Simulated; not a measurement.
# NaI3: a trial structure relaxed, part 2 of 3

Aim: relax NaI3 from this start, TiAl3 (D0_22) type (I4/mmm, No. 139), and see where it ends.

DFT PBE, scalar-relativistic, plane waves, PAW.

## 3. Relaxing cell and atoms

File input.yaml:

```yaml
crystal:
  lattice:
    - [-2.5539517249, 2.5539517249, 5.7049311258]
    - [2.5539517249, -2.5539517249, 5.7049311258]
    - [2.5539517249, 2.5539517249, -5.7049311258]
  atoms:
    - { symbol: Na, position: [0.0, 0.0, 0.0] }
    - { symbol: I, position: [0.5, 0.5, 0.0] }
    - { symbol: I, position: [0.25, 0.75, 0.5] }
    - { symbol: I, position: [0.75, 0.25, 0.5] }
basis:
  ecutwfc: 420
kpoints:
  mp_grid: { grid: [12, 12, 12] }
hamiltonian:
  xc: pbe
scf:
  occupations: { method: gaussian, width: 0.1 }
output:
  forces: true
  stress: true
  eigenvalues: true
relax:
  adjacent_minimum: "off"
  f_tol: 0.01
  max_steps: 80
  cell: { stress_tol: 0.05 }
```

Command:

```
dft run input.yaml --threads 1 --pin off --max-ram 2560MiB --backend cpu --events-out ev --progress --plain --runs-dir out
```

What it wrote:

```text
Warning: RAYON_NUM_THREADS=1 ignored (pool sized by the plan → 1); use --threads N
Engine: dft, aarch64-unknown-linux-gnu
Pseudopotentials: kind: paw
Pseudopotential: Na, paw, valence charge 9, recommended cutoff 420 eV (normal), Na.paw
Pseudopotential: I, paw, valence charge 17, recommended cutoff 420 eV (normal), I.paw
Functional definition: PBE
  parameter kappa = 0.804
  parameter beta = 0.06672455060314922
  exchange = pbe_x(kappa = kappa, mu = beta*pi^2/3)
  correlation = pbe_c(beta = beta)
Crystal: 4 atoms, lattice volume = 148.846 Å³
Basis set: ecut = 420 eV, 2907 PW (Γ), exchange–correlation on 96×96×96 points (8 copies of the dense FFT grid, shifted against one another)
Bands: 36, of which v1, the nominal top of the filled ones, is band 30 counted from 1 (29 counted from 0)
Symmetry: 16 space group operations
Space group: I4/mmm (ITA 139), of the structure as read, at distance tolerance 5.3e-5 Å
k-points: 163 of 1728
Non-local potential: Na, projectors of the file, l = 0: 3, l = 1: 2, l = 2: 1
Non-local potential: I, projectors of the file, l = 0: 2, l = 1: 2, l = 2: 2, l = 3: 2
PAW form: soft (Blöchl's): semilocal exchange-correlation on the pseudo side does not see the compensation charge
PAW one-centre angular grid: Na, 110 points (default); XC on 64 Gauss nodes
PAW one-centre angular grid: I, 590 points (default); XC on 64 Gauss nodes
Initial density: superposition of atomic densities (neutral atoms: chi_scale 0, normalization atom), corrected by the library's trained network
Initial wavefunctions: pseudopotential atomic-orbital guess
Functional: x = pbe(κ = 0.804, μ = 0.2195149727645171), c = pbe(β = 0.06672455060314922)
SCF iter   1: F=—  HF=-24026.259905 eV  |F-HF|=—  |Δ(HF+E_count)|=         —  Δρ=9.78e-4  dr2=3.97e-3  ethr=1.77e-3  ⟨swp⟩=8.3  Hψ=26207  notcnv=0  defer=112
preconditioner: auto → LDOS  [metal: Δε(μ)=0.007 eV  Ē_g=9.424 eV  σ=0.100 eV  W_gap=0.04  n_scr=32 (ndim 8)  ℏωp=14.3 eV  f_vac=0.082  D(μ)=6.81/eV (n_scr^D=68)  β→1.0]
SCF iter   2: F=—  HF=-24026.258048 eV  |F-HF|=—  |Δ(HF+E_count)|=   1.86e-3  Δρ=7.34e-4  dr2=1.12e-3  ethr=6.62e-6  ⟨swp⟩=2.4  Hψ=12944  notcnv=0  defer=130
SCF iter   3: F=—  HF=-24026.257807 eV  |F-HF|=—  |Δ(HF+E_count)|=   2.41e-4  Δρ=3.88e-4  dr2=7.53e-4  ethr=1.87e-6  ⟨swp⟩=2.0  Hψ=10597  notcnv=0  defer=131
SCF iter   4: F=—  HF=-24026.257688 eV  |F-HF|=—  |Δ(HF+E_count)|=   1.19e-4  Δρ=1.67e-4  dr2=1.08e-4  ethr=1.26e-6  ⟨swp⟩=1.2  Hψ=5732  notcnv=0  defer=131
SCF iter   5: F=—  HF=-24026.257670 eV  |F-HF|=—  |Δ(HF+E_count)|=   1.76e-5  Δρ=7.92e-5  dr2=1.38e-5  ethr=1.81e-7  ⟨swp⟩=2.0  Hψ=8811  notcnv=0  defer=131
SCF iter   6: F=—  HF=-24026.257620 eV  |F-HF|=—  |Δ(HF+E_count)|=   5.01e-5  Δρ=2.60e-5  dr2=1.21e-6  ethr=2.29e-8  ⟨swp⟩=2.1  Hψ=9367  notcnv=0  defer=131
SCF iter   7: F=-24026.257620 eV  HF=-24026.257620 eV  |F-HF|=2.24e-8  |Δ(HF+E_count)|=   2.32e-7  Δρ=4.76e-6  dr2=2.95e-8  ethr=1.67e-10  ⟨swp⟩=10.8  Hψ=32085  notcnv=0
SCF 1 converged in 7 iterations: F = -24026.257620 eV  dr2 = 2.95e-8
relax step   1: F+E_penalty+E_count = -24026.25762006 eV  Δ(F+E_penalty+E_count) = +0.000e0 eV  max|allowed force component| = 4.120e-18 eV/Å  Δτ_max = 0.0000 Å  P = -0.282 GPa  Ω = 148.846 Å³  (7 SCF iters, dr2 threshold 1.00e-7 eV, accepted)
Crystal: 4 atoms, lattice volume = 147.058 Å³
Basis set: ecut = 420 eV, 2935 PW (Γ), exchange–correlation on 96×96×96 points (8 copies of the dense FFT grid, shifted against one another)
Initial density: handed on by an earlier stage of this run
Initial wavefunctions: those handed on with the density
iter 1 solved again at ethr=2.77e-4 eV; its pass at ethr=3.10e-3 eV (dr2=1.66e-1 eV) is discarded
SCF iter   1: F=—  HF=-24026.424697 eV  |F-HF|=—  |Δ(HF+E_count)|=         —  Δρ=5.79e-3  dr2=1.64e-1  ethr=2.77e-4  ⟨swp⟩=1.9  Hψ=32930  notcnv=0
preconditioner: auto → LDOS  [metal: Δε(μ)=0.011 eV  Ē_g=9.492 eV  σ=0.100 eV  W_gap=0.06  n_scr=32 (ndim 8)  ℏωp=14.4 eV  f_vac=0.075  D(μ)=5.28/eV (n_scr^D=36)  β→1.0]
SCF iter   2: F=—  HF=-24026.401715 eV  |F-HF|=—  |Δ(HF+E_count)|=   2.30e-2  Δρ=2.91e-3  dr2=2.26e-2  ethr=2.73e-4  ⟨swp⟩=2.0  Hψ=6437  notcnv=0
SCF iter   3: F=—  HF=-24026.399372 eV  |F-HF|=—  |Δ(HF+E_count)|=   2.34e-3  Δρ=1.52e-3  dr2=1.29e-2  ethr=3.76e-5  ⟨swp⟩=2.0  Hψ=6277  notcnv=0
SCF iter   4: F=—  HF=-24026.397490 eV  |F-HF|=—  |Δ(HF+E_count)|=   1.88e-3  Δρ=3.36e-4  dr2=9.09e-5  ethr=2.15e-5  ⟨swp⟩=2.0  Hψ=6334  notcnv=0
SCF iter   5: F=—  HF=-24026.397493 eV  |F-HF|=—  |Δ(HF+E_count)|=   2.77e-6  Δρ=1.39e-4  dr2=1.62e-5  ethr=1.52e-7  ⟨swp⟩=2.5  Hψ=11537  notcnv=0
SCF iter   6: F=—  HF=-24026.397491 eV  |F-HF|=—  |Δ(HF+E_count)|=   1.31e-6  Δρ=4.37e-5  dr2=3.77e-6  ethr=2.70e-8  ⟨swp⟩=2.0  Hψ=10262  notcnv=0
SCF iter   7: F=-24026.397491 eV  HF=-24026.397491 eV  |F-HF|=1.14e-7  |Δ(HF+E_count)|=   1.92e-7  Δρ=1.27e-5  dr2=2.24e-7  ethr=6.67e-10  ⟨swp⟩=7.4  Hψ=30168  notcnv=0
SCF 2 converged in 7 iterations: F = -24026.397491 eV  dr2 = 2.24e-7
relax step   2: F+E_penalty+E_count = -24026.39749098 eV  Δ(F+E_penalty+E_count) = -1.399e-1 eV  max|allowed force component| = 1.084e-18 eV/Å  Δτ_max = 0.0000 Å  P = -0.178 GPa  Ω = 147.058 Å³  energy of the carried Pulay correction = +1.709e-4 eV  (7 SCF iters, dr2 threshold 4.00e-7 eV, accepted)
Crystal: 4 atoms, lattice volume = 144.166 Å³
Basis set: ecut = 420 eV, 2793 PW (Γ), exchange–correlation on 96×96×96 points (8 copies of the dense FFT grid, shifted against one another)
iter 1 solved again at ethr=4.20e-4 eV; its pass at ethr=3.10e-3 eV (dr2=2.52e-1 eV) is discarded
SCF iter   1: F=—  HF=-24026.662098 eV  |F-HF|=—  |Δ(HF+E_count)|=         —  Δρ=7.24e-3  dr2=2.51e-1  ethr=4.20e-4  ⟨swp⟩=1.9  Hψ=33187  notcnv=0
preconditioner: auto → LDOS  [metal: Δε(μ)=0.013 eV  Ē_g=9.620 eV  σ=0.100 eV  W_gap=0.07  n_scr=32 (ndim 8)  ℏωp=14.5 eV  f_vac=0.066  D(μ)=3.01/eV (n_scr^D=14)  β→1.0]
SCF iter   2: F=—  HF=-24026.619625 eV  |F-HF|=—  |Δ(HF+E_count)|=   4.25e-2  Δρ=3.01e-3  dr2=2.33e-2  ethr=4.19e-4  ⟨swp⟩=2.2  Hψ=7067  notcnv=0  defer=1
SCF iter   3: F=—  HF=-24026.616128 eV  |F-HF|=—  |Δ(HF+E_count)|=   3.50e-3  Δρ=1.50e-3  dr2=9.06e-3  ethr=3.88e-5  ⟨swp⟩=2.0  Hψ=8038  notcnv=0  defer=2
SCF iter   4: F=—  HF=-24026.614829 eV  |F-HF|=—  |Δ(HF+E_count)|=   1.30e-3  Δρ=4.93e-4  dr2=1.57e-4  ethr=1.51e-5  ⟨swp⟩=2.0  Hψ=7756  notcnv=0  defer=2
SCF iter   5: F=—  HF=-24026.614696 eV  |F-HF|=—  |Δ(HF+E_count)|=   1.32e-4  Δρ=1.15e-4  dr2=1.29e-5  ethr=2.62e-7  ⟨swp⟩=2.1  Hψ=10441  notcnv=0  defer=4
SCF iter   6: F=—  HF=-24026.614702 eV  |F-HF|=—  |Δ(HF+E_count)|=   5.72e-6  Δρ=2.73e-5  dr2=1.36e-6  ethr=2.14e-8  ⟨swp⟩=2.0  Hψ=10552  notcnv=0  defer=4
SCF iter   7: F=-24026.614703 eV  HF=-24026.614703 eV  |F-HF|=6.73e-10  |Δ(HF+E_count)|=   5.32e-7  Δρ=4.42e-6  dr2=1.83e-8  ethr=6.67e-10  ⟨swp⟩=11.6  Hψ=27365  notcnv=0
SCF 3 converged in 7 iterations: F = -24026.614703 eV  dr2 = 1.83e-8
relax step   3: F+E_penalty+E_count = -24026.61470266 eV  Δ(F+E_penalty+E_count) = -2.172e-1 eV  max|allowed force component| = 7.580e-29 eV/Å  Δτ_max = 0.0000 Å  P = +0.135 GPa  Ω = 144.166 Å³  energy of the carried Pulay correction = +4.500e-4 eV  (7 SCF iters, dr2 threshold 4.00e-7 eV, accepted)
[... from here on, the SCF cycles and remarks between the steps are left out ...]
relax step   4: F+E_penalty+E_count = -24026.78856310 eV  Δ(F+E_penalty+E_count) = -1.739e-1 eV  max|allowed force component| = 1.735e-18 eV/Å  Δτ_max = 0.0000 Å  P = +0.321 GPa  Ω = 143.541 Å³  energy of the carried Pulay correction = +5.184e-4 eV  (6 SCF iters, dr2 threshold 4.00e-7 eV, accepted)
relax step   5: F+E_penalty+E_count = -24026.92144927 eV  Δ(F+E_penalty+E_count) = -1.329e-1 eV  max|allowed force component| = 2.602e-18 eV/Å  Δτ_max = 0.0000 Å  P = +0.472 GPa  Ω = 143.715 Å³  energy of the carried Pulay correction = +5.121e-4 eV  (6 SCF iters, dr2 threshold 4.00e-7 eV, accepted)
relax step   6: F+E_penalty+E_count = -24026.98744832 eV  Δ(F+E_penalty+E_count) = -6.600e-2 eV  max|allowed force component| = 1.193e-18 eV/Å  Δτ_max = 0.0000 Å  P = +0.026 GPa  Ω = 146.817 Å³  energy of the carried Pulay correction = +2.336e-4 eV  (5 SCF iters, dr2 threshold 4.00e-7 eV, accepted)
relax step   7: F+E_penalty+E_count = -24026.99190613 eV  Δ(F+E_penalty+E_count) = -4.458e-3 eV  max|allowed force component| = 8.674e-19 eV/Å  Δτ_max = 0.0000 Å  P = -0.094 GPa  Ω = 147.462 Å³  energy of the carried Pulay correction = +1.774e-4 eV  (4 SCF iters, dr2 threshold 4.00e-7 eV, accepted)
relax step   8: F+E_penalty+E_count = -24026.99208682 eV  Δ(F+E_penalty+E_count) = -1.807e-4 eV  max|allowed force component| = 7.589e-19 eV/Å  Δτ_max = 0.0000 Å  P = -0.008 GPa  Ω = 147.025 Å³  energy of the carried Pulay correction = +2.174e-4 eV  (4 SCF iters, dr2 threshold 2.58e-8 eV, accepted)
relax step   9: F+E_penalty+E_count = -24027.06594820 eV  Δ(F+E_penalty+E_count) = -7.386e-2 eV  max|allowed force component| = 7.589e-19 eV/Å  Δτ_max = 0.0000 Å  P = +0.785 GPa  Ω = 147.025 Å³  stress off target by 2.21e0 GPa  SCF on the basis re-selected at this cell (its energy is not comparable with the rows above)  (7 SCF iters)
relax step  10: F+E_penalty+E_count = -24027.13339104 eV  Δ(F+E_penalty+E_count) = -6.744e-2 eV  max|allowed force component| = 3.253e-19 eV/Å  Δτ_max = 0.0000 Å  P = +0.623 GPa  Ω = 151.851 Å³  energy of the carried Pulay correction = -4.095e-4 eV  (5 SCF iters, dr2 threshold 4.00e-7 eV, accepted)
relax step  11: F+E_penalty+E_count = -24027.17774005 eV  Δ(F+E_penalty+E_count) = -4.435e-2 eV  max|allowed force component| = 7.589e-19 eV/Å  Δτ_max = 0.0000 Å  P = +0.372 GPa  Ω = 157.576 Å³  energy of the carried Pulay correction = -8.839e-4 eV  (6 SCF iters, dr2 threshold 4.00e-7 eV, accepted)
relax step  12: F+E_penalty+E_count = -24027.20429261 eV  Δ(F+E_penalty+E_count) = -2.655e-2 eV  max|allowed force component| = 1.897e-19 eV/Å  Δτ_max = 0.0000 Å  P = +0.196 GPa  Ω = 163.147 Å³  energy of the carried Pulay correction = -1.326e-3 eV  (6 SCF iters, dr2 threshold 4.00e-7 eV, accepted)
relax step  13: F+E_penalty+E_count = -24027.21333579 eV  Δ(F+E_penalty+E_count) = -9.043e-3 eV  max|allowed force component| = 1.355e-19 eV/Å  Δτ_max = 0.0000 Å  P = -0.005 GPa  Ω = 168.592 Å³  energy of the carried Pulay correction = -1.742e-3 eV  (5 SCF iters, dr2 threshold 4.00e-7 eV, accepted)
relax step  14: F+E_penalty+E_count = -24027.22542698 eV  Δ(F+E_penalty+E_count) = -1.209e-2 eV  max|allowed force component| = 1.897e-19 eV/Å  Δτ_max = 0.0000 Å  P = +0.145 GPa  Ω = 168.592 Å³  stress off target by 4.00e-1 GPa  SCF on the basis re-selected at this cell (its energy is not comparable with the rows above)  (9 SCF iters)
relax step  15: F+E_penalty+E_count = -24027.23322540 eV  Δ(F+E_penalty+E_count) = -7.798e-3 eV  max|allowed force component| = 2.439e-19 eV/Å  Δτ_max = 0.0000 Å  P = +0.099 GPa  Ω = 172.422 Å³  energy of the carried Pulay correction = -2.987e-4 eV  (5 SCF iters, dr2 threshold 4.00e-7 eV, accepted)
relax step  16: F+E_penalty+E_count = -24027.24032790 eV  Δ(F+E_penalty+E_count) = -7.102e-3 eV  max|allowed force component| = 8.132e-20 eV/Å  Δτ_max = 0.0000 Å  P = +0.055 GPa  Ω = 178.091 Å³  energy of the carried Pulay correction = -7.967e-4 eV  (6 SCF iters, dr2 threshold 1.97e-7 eV, accepted)
relax step  17: F+E_penalty+E_count = -24027.24321783 eV  Δ(F+E_penalty+E_count) = -2.890e-3 eV  max|allowed force component| = 5.421e-20 eV/Å  Δτ_max = 0.0000 Å  P = +0.016 GPa  Ω = 183.786 Å³  energy of the carried Pulay correction = -1.369e-3 eV  (6 SCF iters, dr2 threshold 5.77e-8 eV, accepted)
relax step  18: F+E_penalty+E_count = -24027.24322075 eV  Δ(F+E_penalty+E_count) = -2.919e-6 eV  max|allowed force component| = 9.487e-20 eV/Å  Δτ_max = 0.0000 Å  P = -0.002 GPa  Ω = 185.883 Å³  energy of the carried Pulay correction = -1.598e-3 eV  (8 SCF iters, accepted)
relax step  19: F+E_penalty+E_count = -24027.24325683 eV  Δ(F+E_penalty+E_count) = -3.607e-5 eV  max|allowed force component| = 2.439e-19 eV/Å  Δτ_max = 0.0000 Å  P = +0.000 GPa  Ω = 185.606 Å³  energy of the carried Pulay correction = -1.567e-3 eV  (7 SCF iters, accepted)
Basis set: ecut = 420 eV, 3631 PW (Γ), exchange–correlation on 144×144×144 points (8 copies of the dense FFT grid, shifted against one another)
iter 1 solved again at ethr=3.91e-7 eV; its pass at ethr=3.10e-3 eV (dr2=2.35e-4 eV) is discarded
SCF iter   1: F=—  HF=-24027.184859 eV  |F-HF|=—  |Δ(HF+E_count)|=         —  Δρ=1.13e-3  dr2=1.76e-4  ethr=3.91e-7  ⟨swp⟩=3.5  Hψ=42582  notcnv=0
preconditioner: auto → Resta (q_TF=auto, 2.260 Å⁻¹)  ε∞=2.8  [insulator: Δε(μ)=0.225 eV  Ē_g=9.581 eV  σ=0.100 eV  W_gap=0.88  n_scr=42 (ndim 8)  ℏωp=12.8 eV  f_vac=0.275  D(μ)=0.35/eV (n_scr^D=0)  ε∞_Penn≈2.8]
SCF iter   2: F=—  HF=-24027.219563 eV  |F-HF|=—  |Δ(HF+E_count)|=   3.47e-2  Δρ=5.68e-4  dr2=2.71e-5  ethr=2.94e-7  ⟨swp⟩=3.0  Hψ=9758  notcnv=0  defer=1
SCF iter   3: F=—  HF=-24027.236577 eV  |F-HF|=—  |Δ(HF+E_count)|=   1.70e-2  Δρ=2.91e-4  dr2=1.29e-5  ethr=4.52e-8  ⟨swp⟩=2.8  Hψ=9052  notcnv=0  defer=1
SCF iter   4: F=—  HF=-24027.245091 eV  |F-HF|=—  |Δ(HF+E_count)|=   8.51e-3  Δρ=3.79e-5  dr2=9.75e-7  ethr=2.14e-8  ⟨swp⟩=2.0  Hψ=8158  notcnv=0  defer=1
SCF iter   5: F=—  HF=-24027.245237 eV  |F-HF|=—  |Δ(HF+E_count)|=   1.46e-4  Δρ=7.03e-6  dr2=2.11e-7  ethr=1.63e-9  ⟨swp⟩=2.0  Hψ=8951  notcnv=0  defer=1
SCF iter   6: F=—  HF=-24027.245239 eV  |F-HF|=—  |Δ(HF+E_count)|=   1.66e-6  Δρ=3.21e-6  dr2=6.75e-8  ethr=3.51e-10  ⟨swp⟩=2.0  Hψ=7288  notcnv=0  defer=1
SCF iter   7: F=—  HF=-24027.245239 eV  |F-HF|=—  |Δ(HF+E_count)|=   8.54e-8  Δρ=1.56e-6  dr2=1.59e-8  ethr=1.12e-10  ⟨swp⟩=2.0  Hψ=7014  notcnv=0  defer=1
SCF iter   8: F=—  HF=-24027.245239 eV  |F-HF|=—  |Δ(HF+E_count)|=   1.03e-8  Δρ=6.12e-7  dr2=2.28e-9  ethr=2.65e-11  ⟨swp⟩=2.0  Hψ=7084  notcnv=0  defer=1
SCF iter   9: F=—  HF=-24027.245239 eV  |F-HF|=—  |Δ(HF+E_count)|=  8.55e-10  Δρ=1.61e-7  dr2=1.47e-10  ethr=3.81e-12  ⟨swp⟩=2.0  Hψ=7292  notcnv=0  defer=1
SCF iter  10: F=-24027.245239 eV  HF=-24027.245239 eV  |F-HF|=2.18e-11  |Δ(HF+E_count)|=  9.09e-11  Δρ=3.49e-8  dr2=1.74e-12  ethr=1.00e-12  ⟨swp⟩=7.1  Hψ=25005  notcnv=0
SCF 20 converged in 10 iterations: F = -24027.245239 eV  dr2 = 1.74e-12
relax step  20: F+E_penalty+E_count = -24027.24523904 eV  Δ(F+E_penalty+E_count) = -1.982e-3 eV  max|allowed force component| = 1.626e-19 eV/Å  Δτ_max = 0.0000 Å  P = +0.012 GPa  Ω = 185.606 Å³  stress off target by 4.55e-2 GPa  SCF on the basis re-selected at this cell (its energy is not comparable with the rows above)  (10 SCF iters)
basis re-selected at this cell: Δ(F+E_penalty+E_count) = -1.982e-3 eV, ΔP = +0.011 GPa vs the last step (what re-selecting the basis moved, of the pressure what is left beyond the Pulay correction that the steps carried, after the strain that the cell walked since its last selection, with what the two solves' SCF thresholds leave and, on support functions, any second-order correction that the steps lacked; it is no measure of the basis error at this ecutwfc). The dense FFT grid was sized anew with the basis: this SCF ran on 72×72×72 points, the steps before it on 60×60×60, so part of this shift can come from that change (see relax.cell in the input reference). This SCF's stress stands 4.55e-2 GPa from its target on what of the cell is left free (relax.cell.stress_tol is 5.00e-2 GPa) and its largest allowed force component is 1.63e-19 eV/Å (relax.f_tol is 1.00e-2 eV/Å): within both
SCF converged after 10 iterations
Free energy (F): -24027.245239 eV
Harris-Foulkes:  -24027.245239 eV  (|F-HF|=2.18e-11)
Internal energy: -24027.243481 eV  (E = F + TS)
E sigma→0 (E₀):  -24027.244360 eV
Entropy (-TS):   -0.001758 eV (-0.439 meV/atom)
Fermi energy:    2.830894 eV
--- Per-component energies (eV) ---
  E_band       = -1512.131395
  E_kinetic    = 685.591029
  E_local      = -8520.866929  (includes V_loc(G=0)·N_el)
  E_nonlocal   = -159.891013
  E_hartree    = 4100.664460
  E_xc         = -422.422378
  E_vxc        = -434.645872  (∫ρ·V_xc dr)
  E_paw        = -14708.506831  (= ΣΔE_a)
  E_vpaw       = -1283.647477  (= ΣTr[D̂ρ^β])
  E_aug_tail   = -0.000063  (compensation charges beyond the density's cutoff)
  E_ewald      = -5001.811758
  E_smearing   = -0.001758  (= −TS)
  E_closure    = 0.000000  (closes the sum)
  Σ components = -24027.245239   (vs F -24027.245239, Δ=0.00e0)
--- Forces (eV/Å), atoms counted from 1 ---
  atom   1  Na    -0.00000000    -0.00000000     0.00000000
  atom   2  I      0.00000000     0.00000000     0.00000000
  atom   3  I     -0.00000000     0.00000000     0.00000000
  atom   4  I      0.00000000     0.00000000     0.00000000
  max |Σ_I F_I| component: 4.34e-19 eV/Å
--- Stress (GPa, compression-positive) ---
       -0.005409       0.000000       0.000000
        0.000000      -0.005409      -0.000000
        0.000000      -0.000000       0.045544
  P = ⅓ Tr σ = 0.0116 GPa (0.116 kbar)
--- Band table (eV; the first three rows and the last of 163) ---
  k-point 0: bands = ["-48.4985", "-42.5321", "-42.5223", "-42.5086", "-42.4891", "-42.3104", "-42.3104", "-42.3040", "-42.3040", "-42.2458", "-42.2302", "-40.4238", "-40.4201", "-40.3831", "-40.3831", "-40.3721", "-20.4458", "-20.3919", "-20.3919", "-11.0020", "-8.2373", "-8.1334", "-1.1903", "-1.1903", "-0.4244", "2.0187", "2.2476", "2.2476", "2.2676", "3.6581", "3.6581", "5.9008", "6.7565", "8.5035", "9.0135", "9.5867"]
  k-point 1: bands = ["-48.4985", "-42.5307", "-42.5218", "-42.5090", "-42.4905", "-42.3104", "-42.3099", "-42.3045", "-42.3040", "-42.2453", "-42.2307", "-40.4238", "-40.4201", "-40.3831", "-40.3831", "-40.3721", "-20.4458", "-20.3921", "-20.3921", "-10.9317", "-8.3654", "-8.1165", "-1.2983", "-0.8698", "-0.3515", "2.0439", "2.0875", "2.0938", "2.2325", "2.9704", "3.7166", "6.1616", "7.0473", "8.6648", "9.2372", "9.4138"]
  k-point 2: bands = ["-48.4985", "-42.5268", "-42.5205", "-42.5102", "-42.4945", "-42.3105", "-42.3086", "-42.3057", "-42.3039", "-42.2438", "-42.2321", "-40.4238", "-40.4200", "-40.3831", "-40.3831", "-40.3721", "-20.4457", "-20.3926", "-20.3925", "-10.7287", "-8.6781", "-8.0716", "-1.5691", "-0.1406", "0.0094", "1.5424", "1.7703", "1.7845", "2.0442", "2.1111", "3.8822", "6.7650", "7.8514", "8.8947", "9.1113", "9.4733"]
  k-point 162: bands = ["-48.4985", "-42.5321", "-42.5223", "-42.5086", "-42.4891", "-42.3104", "-42.3104", "-42.3040", "-42.3040", "-42.2458", "-42.2302", "-40.4238", "-40.4201", "-40.3831", "-40.3831", "-40.3722", "-20.4458", "-20.3919", "-20.3919", "-11.0018", "-8.2373", "-8.1345", "-1.1906", "-1.1906", "-0.3601", "1.8291", "2.2501", "2.2501", "2.2690", "3.6580", "3.6580", "6.3576", "6.8077", "7.9024", "8.9303", "10.0376"]
--- Relaxed structure (17 steps of the walk, 17 accepted, 3 SCFs on fresh bases) ---
  F+E_penalty+E_count = -24027.24523904 eV   max|allowed force component| = 1.626e-19 eV/Å   (the final SCF, on the basis selected at the relaxed cell)
  cell:  # Å, volume = 185.6057 Å³
    - [-2.266775229492146, 2.266775229492146, 9.030552468439438]
    - [2.266775229492146, -2.266775229492146, 9.030552468439438]
    - [2.266775229492146, 2.266775229492146, -9.030552468439438]
  atoms:
    - { symbol: Na, position: [6.506946942760791e-35, -1.4105299718182177e-35, -1.8861655851613065e-35] }
    - { symbol: I, position: [0.5, 0.5, -7.519008624954284e-35] }
    - { symbol: I, position: [0.25, 0.75, 0.5] }
    - { symbol: I, position: [0.75, 0.25, 0.5] }
```

Run time: 18 min. Hardware: 1 thread of Arm Neoverse V1, shared host; peak memory 1.1 GiB.

Relaxation path:

```
step  energy from step 1 (eV/cell)  largest force component (eV/Å)  pressure (GPa)  volume (Å³)
   1                        0.0000                          0.0000           -0.28       148.85
   2                       -0.1399                          0.0000           -0.18       147.06
   3                       -0.3571                          0.0000            0.13       144.17
   4                       -0.5309                          0.0000            0.32       143.54
   5                       -0.6638                          0.0000            0.47       143.71
   6                       -0.7298                          0.0000            0.03       146.82
   7                       -0.7343                          0.0000           -0.09       147.46
   8                       -0.7345                          0.0000           -0.01       147.03
   9                       -0.8083                          0.0000            0.79       147.03
  10                       -0.8758                          0.0000            0.62       151.85
  11                       -0.9201                          0.0000            0.37       157.58
  12                       -0.9467                          0.0000            0.20       163.15
  13                       -0.9557                          0.0000           -0.01       168.59
  14                       -0.9678                          0.0000            0.14       168.59
  15                       -0.9756                          0.0000            0.10       172.42
  16                       -0.9827                          0.0000            0.06       178.09
  17                       -0.9856                          0.0000            0.02       183.79
  18                       -0.9856                          0.0000            0.00       185.88
  19                       -0.9856                          0.0000            0.00       185.61
  20                       -0.9876                          0.0000            0.01       185.61
```

Step 1 is the start. Steps 9, 14, 20 each repeat the geometry before them on a plane-wave basis chosen anew, so the energy can jump there without any move.

Lengths and angles in the start's conventional setting:

|  | before | after | change |
| --- | --- | --- | --- |
| a (Å) | 5.108 | 4.534 | -11.2 % |
| b (Å) | 5.108 | 4.534 | -11.2 % |
| c (Å) | 11.410 | 18.061 | +58.3 % |
| volume (Å³/atom) | 37.21 | 46.40 | +24.7 % |
| shortest distance (Å) | 3.612 | 3.206 | -11.2 % |
| space group (0.01 Å) | I4/mmm | I4/mmm | same |

The run keeps the 16 symmetry operations of the start, so it could not have lowered the symmetry.

(Part 2 of 3 ends here.)
